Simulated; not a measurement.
# BAu: from a guess to a relaxed structure, part 2 of 2

Where does this trial cell of BAu go when cell and atoms are let free?

DFT PBE, scalar-relativistic, plane waves, PAW. Earlier steps stand in the parts before.

## Step 4: Full relaxation

The end of the coarse run is made exact in the group found at a tolerance of 0.06 Å and reduced to its primitive cell.

input.yaml

```yaml
crystal:
  lattice:
    - [3.2361882854, 0.0, 0.0]
    - [-1.6180941427, 2.8026212666, 0.0]
    - [0.0, 0.0, 2.8448443869]
  atoms:
    - { symbol: B, position: [0.0, 0.0, 0.0] }
    - { symbol: Au, position: [0.3333333333, 0.6666666667, 0.5] }
basis:
  ecutwfc: 420
kpoints:
  mp_grid: { grid: [21, 21, 20] }
hamiltonian:
  xc: pbe
scf:
  occupations: { method: gaussian, width: 0.1 }
output:
  forces: true
  stress: true
  eigenvalues: true
  write_density: true
  write_potential: true
  elf: true
  volumetric_format: npy
relax:
  adjacent_minimum: "off"
  f_tol: 0.01
  max_steps: 80
  cell: { stress_tol: 0.05 }
```

Started as:

```console
$ dft run input.yaml --threads 1 --pin off --max-ram 2048MiB --backend cpu --events-out ev --progress --plain --runs-dir out
```

The program printed:

```text
Warning: RAYON_NUM_THREADS=1 ignored (pool sized by the plan → 1); use --threads N
Engine: dft, aarch64-unknown-linux-gnu
Pseudopotentials: kind: paw
Pseudopotential: B, paw, valence charge 3, recommended cutoff 420 eV (normal), B.paw
Pseudopotential: Au, paw, valence charge 19, recommended cutoff 420 eV (normal), Au.paw
Functional definition: PBE
  parameter kappa = 0.804
  parameter beta = 0.06672455060314922
  exchange = pbe_x(kappa = kappa, mu = beta*pi^2/3)
  correlation = pbe_c(beta = beta)
Crystal: 2 atoms, lattice volume = 25.802 Å³
Basis set: ecut = 420 eV, 501 PW (Γ), exchange–correlation on 48×48×40 points (8 copies of the dense FFT grid, shifted against one another)
Bands: 15, of which v1, the nominal top of the filled ones, is band 11 counted from 1 (10 counted from 0)
Symmetry: 12 space group operations
Space group: P-6m2 (ITA 187), of the structure as read, at distance tolerance 3.0e-5 Å
k-points: 528 of 8820 (time reversal used)
Non-local potential: B, projectors of the file, l = 0: 2, l = 1: 2, l = 2: 1
Non-local potential: Au, projectors of the file, l = 0: 3, l = 1: 2, l = 2: 2, l = 3: 1
PAW form: soft (Blöchl's): semilocal exchange-correlation on the pseudo side does not see the compensation charge
PAW one-centre angular grid: B, 110 points (default); XC on 64 Gauss nodes
PAW one-centre angular grid: Au, 590 points (default); XC on 64 Gauss nodes
Initial density: superposition of atomic densities (neutral atoms: chi_scale 0, normalization atom), corrected by the library's trained network
Initial wavefunctions: pseudopotential atomic-orbital guess
Functional: x = pbe(κ = 0.804, μ = 0.2195149727645171), c = pbe(β = 0.06672455060314922)
SCF iter   1: F=—  HF=-13303.350172 eV  |F-HF|=—  |Δ(HF+E_count)|=         —  Δρ=6.67e-3  dr2=5.81e-3  ethr=1.77e-3  ⟨swp⟩=4.2  Hψ=35420  notcnv=0
preconditioner: auto → none  [metal: Δε(μ)=0.029 eV  Ē_g=11.118 eV  σ=0.100 eV  W_gap=0.17  n_scr=8 (ndim 8)  ℏωp=27.4 eV  f_vac=0.000  D(μ)=0.44/eV (n_scr^D=0)  sad-step TF]
SCF iter   2: F=—  HF=-13303.350747 eV  |F-HF|=—  |Δ(HF+E_count)|=   5.74e-4  Δρ=3.97e-3  dr2=2.42e-3  ethr=2.64e-5  ⟨swp⟩=1.2  Hψ=12261  notcnv=0
SCF iter   3: F=—  HF=-13303.350678 eV  |F-HF|=—  |Δ(HF+E_count)|=   6.85e-5  Δρ=2.77e-4  dr2=7.57e-6  ethr=1.10e-5  ⟨swp⟩=2.1  Hψ=11415  notcnv=0
SCF iter   4: F=—  HF=-13303.350677 eV  |F-HF|=—  |Δ(HF+E_count)|=   8.95e-7  Δρ=4.89e-5  dr2=4.26e-7  ethr=3.44e-8  ⟨swp⟩=2.1  Hψ=12010  notcnv=0
iter 5 did not close the SCF: its close was put off for the readings that it lacked (scf_convergence_deferred on its scf_iter line)
SCF iter   5: F=-13303.350678 eV  HF=-13303.350678 eV  |F-HF|=1.84e-8  |Δ(HF+E_count)|=   4.77e-8  Δρ=1.28e-5  dr2=2.94e-8  ethr=1.94e-9  ⟨swp⟩=2.2  Hψ=12605  notcnv=0
SCF iter   6: F=-13303.350678 eV  HF=-13303.350678 eV  |F-HF|=7.28e-12  |Δ(HF+E_count)|=   3.27e-9  Δρ=2.52e-6  dr2=1.04e-9  ethr=1.34e-10  ⟨swp⟩=5.4  Hψ=44163  notcnv=0
SCF 1 converged in 6 iterations: F = -13303.350678 eV  dr2 = 1.04e-9
relax step   1: F+E_penalty+E_count = -13303.35067754 eV  Δ(F+E_penalty+E_count) = +0.000e0 eV  max|allowed force component| = 1.850e-17 eV/Å  Δτ_max = 0.0000 Å  P = +0.385 GPa  Ω = 25.802 Å³  (6 SCF iters, dr2 threshold 1.00e-7 eV, accepted)
Crystal: 2 atoms, lattice volume = 25.875 Å³
Initial density: handed on by an earlier stage of this run
Initial wavefunctions: those handed on with the density
iter 1 solved again at ethr=5.37e-7 eV; its pass at ethr=3.10e-3 eV (dr2=1.18e-4 eV) is discarded
SCF iter   1: F=—  HF=-13303.350726 eV  |F-HF|=—  |Δ(HF+E_count)|=         —  Δρ=5.67e-4  dr2=1.30e-4  ethr=5.37e-7  ⟨swp⟩=2.3  Hψ=42831  notcnv=0
preconditioner: auto → none  [metal: Δε(μ)=0.030 eV  Ē_g=11.101 eV  σ=0.100 eV  W_gap=0.17  n_scr=8 (ndim 8)  ℏωp=27.3 eV  f_vac=0.000  D(μ)=0.44/eV (n_scr^D=0)]
SCF iter   2: F=—  HF=-13303.350696 eV  |F-HF|=—  |Δ(HF+E_count)|=   2.98e-5  Δρ=2.04e-4  dr2=1.45e-5  ethr=5.37e-7  ⟨swp⟩=1.6  Hψ=8969  notcnv=0
SCF iter   3: F=—  HF=-13303.350692 eV  |F-HF|=—  |Δ(HF+E_count)|=   4.72e-6  Δρ=4.19e-5  dr2=5.94e-7  ethr=6.59e-8  ⟨swp⟩=1.7  Hψ=8658  notcnv=0
iter 4 did not close the SCF: its close was put off for the readings that it lacked (scf_convergence_deferred on its scf_iter line)
SCF iter   4: F=-13303.350692 eV  HF=-13303.350692 eV  |F-HF|=2.72e-9  |Δ(HF+E_count)|=   1.51e-7  Δρ=9.11e-6  dr2=6.04e-9  ethr=2.70e-9  ⟨swp⟩=2.2  Hψ=11135  notcnv=0
iter 5 did not close the SCF: its close was put off for the readings that it lacked (scf_convergence_deferred on its scf_iter line)
SCF iter   5: F=-13303.350692 eV  HF=-13303.350692 eV  |F-HF|=6.91e-11  |Δ(HF+E_count)|=   3.09e-9  Δρ=1.23e-6  dr2=2.63e-10  ethr=2.74e-11  ⟨swp⟩=2.2  Hψ=12916  notcnv=0
SCF iter   6: F=-13303.350692 eV  HF=-13303.350692 eV  |F-HF|=1.82e-12  |Δ(HF+E_count)|=  3.09e-11  Δρ=1.15e-7  dr2=2.56e-12  ethr=1.19e-12  ⟨swp⟩=4.0  Hψ=36586  notcnv=0
SCF 2 converged in 6 iterations: F = -13303.350692 eV  dr2 = 2.56e-12
relax step   2: F+E_penalty+E_count = -13303.35069155 eV  Δ(F+E_penalty+E_count) = -1.401e-5 eV  max|allowed force component| = 1.110e-16 eV/Å  Δτ_max = 0.0000 Å  P = -0.139 GPa  Ω = 25.875 Å³  energy of the carried Pulay correction = -5.607e-5 eV  (6 SCF iters, dr2 threshold 2.00e-7 eV, accepted)
Crystal: 2 atoms, lattice volume = 25.854 Å³
iter 1 solved again at ethr=4.59e-8 eV; its pass at ethr=3.10e-3 eV (dr2=1.01e-5 eV) is discarded
SCF iter   1: F=—  HF=-13303.350718 eV  |F-HF|=—  |Δ(HF+E_count)|=         —  Δρ=1.68e-4  dr2=1.12e-5  ethr=4.59e-8  ⟨swp⟩=2.8  Hψ=44596  notcnv=0
preconditioner: auto → none  [metal: Δε(μ)=0.026 eV  Ē_g=11.102 eV  σ=0.100 eV  W_gap=0.14  n_scr=8 (ndim 8)  ℏωp=27.3 eV  f_vac=0.000  D(μ)=0.44/eV (n_scr^D=0)]
SCF iter   2: F=—  HF=-13303.350717 eV  |F-HF|=—  |Δ(HF+E_count)|=   1.78e-6  Δρ=6.00e-5  dr2=1.27e-6  ethr=4.59e-8  ⟨swp⟩=1.4  Hψ=8926  notcnv=0
iter 3 did not close the SCF: its close was put off for the readings that it lacked (scf_convergence_deferred on its scf_iter line)
SCF iter   3: F=-13303.350716 eV  HF=-13303.350716 eV  |F-HF|=3.41e-8  |Δ(HF+E_count)|=   4.04e-7  Δρ=1.08e-5  dr2=4.28e-8  ethr=5.78e-9  ⟨swp⟩=1.7  Hψ=8672  notcnv=0
iter 4 did not close the SCF: its close was put off for the readings that it lacked (scf_convergence_deferred on its scf_iter line)
SCF iter   4: F=-13303.350716 eV  HF=-13303.350716 eV  |F-HF|=2.73e-10  |Δ(HF+E_count)|=   1.04e-8  Δρ=2.20e-6  dr2=4.04e-10  ethr=1.95e-10  ⟨swp⟩=2.4  Hψ=11051  notcnv=0
iter 5 did not close the SCF: its close was put off for the readings that it lacked (scf_convergence_deferred on its scf_iter line)
SCF iter   5: F=-13303.350716 eV  HF=-13303.350716 eV  |F-HF|=0.00e0  |Δ(HF+E_count)|=  2.98e-10  Δρ=2.61e-7  dr2=1.06e-11  ethr=1.84e-12  ⟨swp⟩=2.3  Hψ=12962  notcnv=0
SCF iter   6: F=-13303.350716 eV  HF=-13303.350716 eV  |F-HF|=1.82e-12  |Δ(HF+E_count)|=    0.00e0  Δρ=2.39e-8  dr2=1.30e-13  ethr=1.00e-12  ⟨swp⟩=4.0  Hψ=32497  notcnv=0
SCF 3 converged in 6 iterations: F = -13303.350716 eV  dr2 = 1.30e-13
relax step   3: F+E_penalty+E_count = -13303.35071627 eV  Δ(F+E_penalty+E_count) = -2.472e-5 eV  max|allowed force component| = 2.035e-16 eV/Å  Δτ_max = 0.0000 Å  P = -0.004 GPa  Ω = 25.854 Å³  energy of the carried Pulay correction = -4.082e-5 eV  (6 SCF iters, accepted)
Initial wavefunctions: pseudopotential atomic-orbital guess (no wavefunctions were taken with the density)
iter 1 solved again at ethr=6.95e-9 eV; its pass at ethr=3.10e-3 eV (dr2=1.53e-6 eV) is discarded
SCF iter   1: F=—  HF=-13303.350721 eV  |F-HF|=—  |Δ(HF+E_count)|=         —  Δρ=1.74e-4  dr2=1.62e-7  ethr=6.95e-9  ⟨swp⟩=4.0  Hψ=61681  notcnv=0
preconditioner: auto → none  [metal: Δε(μ)=0.027 eV  Ē_g=11.103 eV  σ=0.100 eV  W_gap=0.15  n_scr=8 (ndim 8)  ℏωp=27.3 eV  f_vac=0.000  D(μ)=0.44/eV (n_scr^D=0)]
SCF iter   2: F=—  HF=-13303.350749 eV  |F-HF|=—  |Δ(HF+E_count)|=   2.77e-5  Δρ=8.70e-5  dr2=4.04e-8  ethr=7.36e-10  ⟨swp⟩=1.0  Hψ=7920  notcnv=0
iter 3 did not close the SCF: its close was put off for the readings that it lacked (scf_convergence_deferred on its scf_iter line)
SCF iter   3: F=-13303.350758 eV  HF=-13303.350758 eV  |F-HF|=2.18e-11  |Δ(HF+E_count)|=   8.98e-6  Δρ=2.72e-7  dr2=8.54e-12  ethr=1.84e-10  ⟨swp⟩=1.0  Hψ=7920  notcnv=0
iter 4 did not close the SCF: its close was put off for the readings that it lacked (scf_convergence_deferred on its scf_iter line)
SCF iter   4: F=-13303.350758 eV  HF=-13303.350758 eV  |F-HF|=3.64e-12  |Δ(HF+E_count)|=  2.55e-11  Δρ=7.24e-8  dr2=5.64e-13  ethr=1.00e-12  ⟨swp⟩=1.1  Hψ=8004  notcnv=0
iter 5 did not close the SCF: its close was put off for the readings that it lacked (scf_convergence_deferred on its scf_iter line)
SCF iter   5: F=-13303.350758 eV  HF=-13303.350758 eV  |F-HF|=3.64e-12  |Δ(HF+E_count)|=  3.64e-12  Δρ=1.02e-8  dr2=1.71e-14  ethr=1.00e-12  ⟨swp⟩=1.0  Hψ=7920  notcnv=0
iter 6 did not close the SCF: its close was put off for the readings that it lacked (scf_convergence_deferred on its scf_iter line)
SCF iter   6: F=-13303.350758 eV  HF=-13303.350758 eV  |F-HF|=1.82e-12  |Δ(HF+E_count)|=  7.28e-12  Δρ=2.42e-9  dr2=1.28e-15  ethr=1.00e-12  ⟨swp⟩=1.0  Hψ=7920  notcnv=0
SCF iter   7: F=-13303.350758 eV  HF=-13303.350758 eV  |F-HF|=3.64e-12  |Δ(HF+E_count)|=    0.00e0  Δρ=4.69e-10  dr2=2.57e-17  ethr=1.00e-12  ⟨swp⟩=2.3  Hψ=22092  notcnv=0
SCF 4 converged in 7 iterations: F = -13303.350758 eV  dr2 = 2.57e-17
relax step   4: F+E_penalty+E_count = -13303.35075792 eV  Δ(F+E_penalty+E_count) = -4.165e-5 eV  max|allowed force component| = 1.110e-16 eV/Å  Δτ_max = 0.0000 Å  P = -0.003 GPa  Ω = 25.854 Å³  stress off target by 7.03e-3 GPa  SCF on the basis re-selected at this cell (its energy is not comparable with the rows above)  (7 SCF iters)
basis re-selected at this cell: Δ(F+E_penalty+E_count) = -4.165e-5 eV, ΔP = +0.001 GPa vs the last step (what re-selecting the basis moved, of the pressure what is left beyond the Pulay correction that the steps carried, after the strain that the cell walked since its last selection, with what the two solves' SCF thresholds leave and, on support functions, any second-order correction that the steps lacked; it is no measure of the basis error at this ecutwfc). This SCF's stress stands 7.03e-3 GPa from its target on what of the cell is left free (relax.cell.stress_tol is 5.00e-2 GPa) and its largest allowed force component is 1.11e-16 eV/Å (relax.f_tol is 1.00e-2 eV/Å): within both
SCF converged after 7 iterations
Free energy (F): -13303.350758 eV
Harris-Foulkes:  -13303.350758 eV  (|F-HF|=3.64e-12)
Internal energy: -13303.348567 eV  (E = F + TS)
E sigma→0 (E₀):  -13303.349663 eV
Entropy (-TS):   -0.002190 eV (-1.095 meV/atom)
Fermi energy:    17.122578 eV
--- Per-component energies (eV) ---
  E_band       = -270.253550
  E_kinetic    = 645.782042
  E_local      = -2120.880860  (includes V_loc(G=0)·N_el)
  E_nonlocal   = 83.509078
  E_hartree    = 897.293094
  E_xc         = -258.986193
  E_vxc        = -312.021317  (∫ρ·V_xc dr)
  E_paw        = -9783.229352  (= ΣΔE_a)
  E_vpaw       = -361.230165  (= ΣTr[D̂ρ^β])
  E_aug_tail   = 0.001484  (compensation charges beyond the density's cutoff)
  E_ewald      = -2766.837860
  E_smearing   = -0.002190  (= −TS)
  E_closure    = -0.000000  (closes the sum)
  Σ components = -13303.350758   (vs F -13303.350758, Δ=0.00e0)
--- Forces (eV/Å), atoms counted from 1 ---
  atom   1  B     -0.00000000     0.00000000     0.00000000
  atom   2  Au     0.00000000    -0.00000000     0.00000000
  max |Σ_I F_I| component: 2.22e-16 eV/Å
--- Stress (GPa, compression-positive) ---
       -0.007029       0.000000       0.000000
        0.000000      -0.007029       0.000000
        0.000000       0.000000       0.005239
  P = ⅓ Tr σ = -0.0029 GPa (-0.029 kbar)
--- Band table (eV; the first three rows and the last of 528) ---
  k-point 0: bands = ["-89.9904", "-41.4414", "-41.3353", "-41.3353", "4.4646", "9.7031", "10.6360", "10.6360", "12.6107", "12.6107", "18.9557", "20.4080", "20.4080", "23.5266", "28.1147"]
  k-point 1: bands = ["-89.9903", "-41.4447", "-41.3351", "-41.3351", "4.5177", "9.7328", "10.6509", "10.6509", "12.5576", "12.5576", "18.7747", "20.4427", "20.4427", "23.5665", "28.1533"]
  k-point 2: bands = ["-89.9899", "-41.4545", "-41.3342", "-41.3342", "4.6756", "9.8179", "10.6943", "10.6943", "12.4090", "12.4090", "18.2886", "20.5305", "20.5305", "23.6711", "28.2799"]
  k-point 527: bands = ["-89.9841", "-41.5718", "-41.3530", "-41.3511", "8.0789", "8.9580", "10.1763", "11.9019", "13.3898", "14.6926", "17.1164", "17.8857", "19.4317", "20.8577", "21.1192"]
--- Relaxed structure (3 steps of the walk, 3 accepted, 1 SCFs on fresh bases) ---
  F+E_penalty+E_count = -13303.35075792 eV   max|allowed force component| = 1.110e-16 eV/Å   (the final SCF, on the basis selected at the relaxed cell)
  cell:  # Å, volume = 25.8538 Å³
    - [3.2368607958238726, 0.0, 0.0]
    - [-1.6184303979119363, 2.8032036776973883, 0.0]
    - [0.0, 0.0, 2.849351082594208]
  atoms:
    - { symbol: B, position: [0.0, -2.7755575615628914e-17, 0.0] }
    - { symbol: Au, position: [0.3333333333333333, 0.6666666666666666, 0.5] }
```

It took 66 s on 1 thread of Arm Neoverse V2, shared host; peak memory 0.53 GiB.

The steps of the relaxation:

| step | energy from step 1 (eV/cell) | largest force component (eV/Å) | pressure (GPa) | volume (Å³) |
| --- | --- | --- | --- | --- |
| 1 | 0.0000 | 0.0000 | 0.38 | 25.80 |
| 2 | 0.0000 | 0.0000 | -0.14 | 25.87 |
| 3 | 0.0000 | 0.0000 | 0.00 | 25.85 |
| 4 | -0.0001 | 0.0000 | 0.00 | 25.85 |

Step 1 is the start. Step 4 repeats the geometry before it on a plane-wave basis chosen anew for that cell, so its energy need not be comparable with the rows above.

|  | before | after | change |
| --- | --- | --- | --- |
| a (Å) | 3.236 | 3.237 | 0.0 % |
| b (Å) | 3.236 | 3.237 | 0.0 % |
| c (Å) | 2.845 | 2.849 | +0.2 % |
| volume (Å³/atom) | 12.90 | 12.93 | +0.2 % |
| shortest distance (Å) | 2.348 | 2.350 | +0.1 % |
| space group (0.01 Å) | P-6m2 | P-6m2 | same |

Forces and stress were held to the start's 12 operations: a distortion of lower symmetry was not tested.

Density in a lattice plane of the grid's cell (edges 3.24 and 2.85 Å, at 0.667 of the third edge), which holds Au.

Ten even steps from '0' (0.20 e/Å³) to '9' (13.87 e/Å³):
```
000000000000000000000000
000000000000000000000000
000000000000000000000000
000000111110000000000000
000012233321100000000000
000123455543210000000000
001234677764321000000000
001246799876421000000000
001246899986421000000000
001246799876421000000000
001234677764321000000000
000123455543210000000000
000012233321100000000000
000000111110000000000000
000000000000000000000000
000000000000000000000000
000000000000000000000000
000000000000000000000000
```
Columns run along the first of these edges and rows up along the second, over one cell in 24 and 18 even steps from the bottom left corner. Atoms in the plane (fractional): Au at (0.33, 0.50).

ELF in the same plane.

Ten even steps from '0' (0.17) to '9' (0.75):
```
543210000000123445555555
432211111111112345555555
432112233322112334444444
322223455543222233333333
222345566654432222222222
123456677766543211111111
234566788876654321100011
234567899987654321000001
235677899987765321000001
234567899987654321000001
234566788876654321100011
123456677766543211111111
222345566654432222222222
322223455543222233333333
432112233322112334444444
432211111111112345555555
543210000000123445555555
543210000000123455555555
```
Columns run along the first of these edges and rows up along the second, over one cell in 24 and 18 even steps from the bottom left corner. Atoms in the plane (fractional): Au at (0.33, 0.50).

Both are smooth fields of the valence electrons: close to the nuclei they are not physical.

The highest ELF values outside the cores: 0.73 on the B–Au line, 0.8 Å from B.

## Step 5: Results

What follows sums up all 2 parts. Changes of volume or cell count from the first structure of part 1.

| quantity | value |
| --- | --- |
| symmetry at the end (tolerance 0.05 Å) | space group P-6m2 (No. 187) |
| conventional cell | a = 3.237 Å, b = 3.237 Å, c = 2.849 Å, α = 90.00°, β = 90.00°, γ = 120.00° |
| volume | 12.93 Å³/atom |
| energy over the elements | +0.95 eV/atom |
| gap on the mesh | none (metal) |

The space group P-6m2 (No. 187) is kept, and the volume per atom grows by 5.1 % from the first guess. With a positive formation energy it can't be a ground state. No finished test with a distortion of lower symmetry is shown, so the end may be a saddle point. Spin-orbit coupling is left out for Au.
